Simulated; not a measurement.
# CH4O2SSi: vertical energies of changing the electron count from a Python script

A script is to give vertical energies of changing the electron count; the system is CH4O2SSi. SMILES: OC(=S)O[SiH3].

Computed with an electronic-structure code, driven from Python. Level of theory: Hartree-Fock/6-31G*.

### 1 The system

Bond lengths: O1–C2 1.277 Å, C2–S3 1.623 Å, C2–O4 1.358 Å, O4–Si5 1.605 Å, O1–H6 1.006 Å, Si5–H7 1.509 Å, Si5–H8 1.461 Å, Si5–H9 1.510 Å. Angles: O1–C2–S3 117.8°, O1–C2–O4 113.8°, S3–C2–O4 128.3°, C2–O1–H6 111.7°, C2–O4–Si5 133.6°, O4–Si5–H7 108.2°, O4–Si5–H8 111.8°, O4–Si5–H9 109.4°, H7–Si5–H8 107.6°, H7–Si5–H9 108.5°, H8–Si5–H9 111.3°.

The script holds or builds the structure itself.

### 2 Script

Contents of ip.py:

```python
"""Vertical ionisation energy of CH4O2SSi."""

from dataclasses import dataclass

import dft
from ase import Atoms


@dataclass(frozen=True)
class Settings:
    basis: str = "6-31G*"
    xc: str = "hf"


settings = Settings()


def energy(molecule, charge=0, unpaired=0):
    calc = (
        molecule.calculation()
        .basis(gaussian=settings.basis)
        .functional(settings.xc)
    )
    if charge:
        calc = calc.charge(charge)
    if unpaired:
        calc = calc.spin("collinear", total=unpaired)
    return calc.run().report["free_energy_ev"]

atoms = Atoms(["O", "C", "S", "O", "Si", "H", "H", "H", "H"], positions=[
    [-1.8671, 1.2591, 0.338],
    [-0.7312, 0.7028, 0.5128],
    [0.0536, 1.0026, 1.9019],
    [-0.3252, -0.0574, -0.5369],
    [0.9463, -1.0029, -0.792],
    [-2.106, 1.8645, 1.1051],
    [2.1869, -0.1434, -0.766],
    [0.8853, -1.6513, -2.0998],
    [1.0459, -2.0203, 0.3198],
])
geometry = dft.Crystal.molecule_from_ase(atoms)

# delta-SCF style differences, no relaxation
parent = energy(geometry, 0, 0)
cation = energy(geometry, 1, 1)
print(f"E(N)   = {parent:.5f} eV")
print(f"E(N-1) = {cation:.5f} eV  (1 unpaired)")
print(f"vertical ionisation energy {cation - parent:.3f} eV")
```

### 3 What the engine is handed

The engine receives this input (first run):

```yaml
crystal:
  periodic: [false, false, false]
  atoms:
    - { symbol: O, position_ang: [-1.8671, 1.2591, 0.338] }
    - { symbol: C, position_ang: [-0.7312, 0.7028, 0.5128] }
    - { symbol: S, position_ang: [0.0536, 1.0026, 1.9019] }
    - { symbol: O, position_ang: [-0.3252, -0.0574, -0.5369] }
    - { symbol: Si, position_ang: [0.9463, -1.0029, -0.792] }
    - { symbol: H, position_ang: [-2.106, 1.8645, 1.1051] }
    - { symbol: H, position_ang: [2.1869, -0.1434, -0.766] }
    - { symbol: H, position_ang: [0.8853, -1.6513, -2.0998] }
    - { symbol: H, position_ang: [1.0459, -2.0203, 0.3198] }
basis:
  gaussian:
    orbitals: "6-31G*"
hamiltonian:
  xc: hf
```

### 4 The run

Run with:

```bash
$ python ip.py
```

What it wrote:

```text
E(N)   = -23847.01385 eV
E(N-1) = -23838.73754 eV  (1 unpaired)
vertical ionisation energy 8.276 eV
```

Run time: 5.6 s. Hardware: 1 thread of Arm Neoverse V2, shared host; peak memory 0.29 GiB.

### 5 What changed from run to run

The engine's inputs for the other runs:

Run 2, against run 1:

```diff
@@ -17,0 +18,4 @@
+magnetization:
+  spin_polarized: true
+  initial_magnetization: 1.0
+total_charge: 1.0
```

### 6 What each run gave

From the records of these 2 runs:

```
run               system  unpaired or total moment  energy (eV)  <S²>  SCF cycles  CPU time (s)
  1             CH4O2SSi                   not set  -23847.0138  0.00          13          0.94
  2  CH4O2SSi, charge +1                         1  -23838.7375  0.76          77           4.3
```

Totals carry meaning only in balanced differences at one level of theory.

### 7 Outcome

```
                  quantity     value
vertical ionisation energy  8.276 eV
             runs compared         2
```

What this shows: The ionisation energy is a difference of two total energies at the neutral geometry. At this unrelaxed geometry removing an electron costs 8.28 eV. The geometry is a force-field or estimated start, not a minimum of this method, and the basis set is short of its limit. All parts are taken at fixed geometry, without zero-point energy. At an unrelaxed start these energies can be a whole eV from those at the minimum, and a small affinity can change sign.
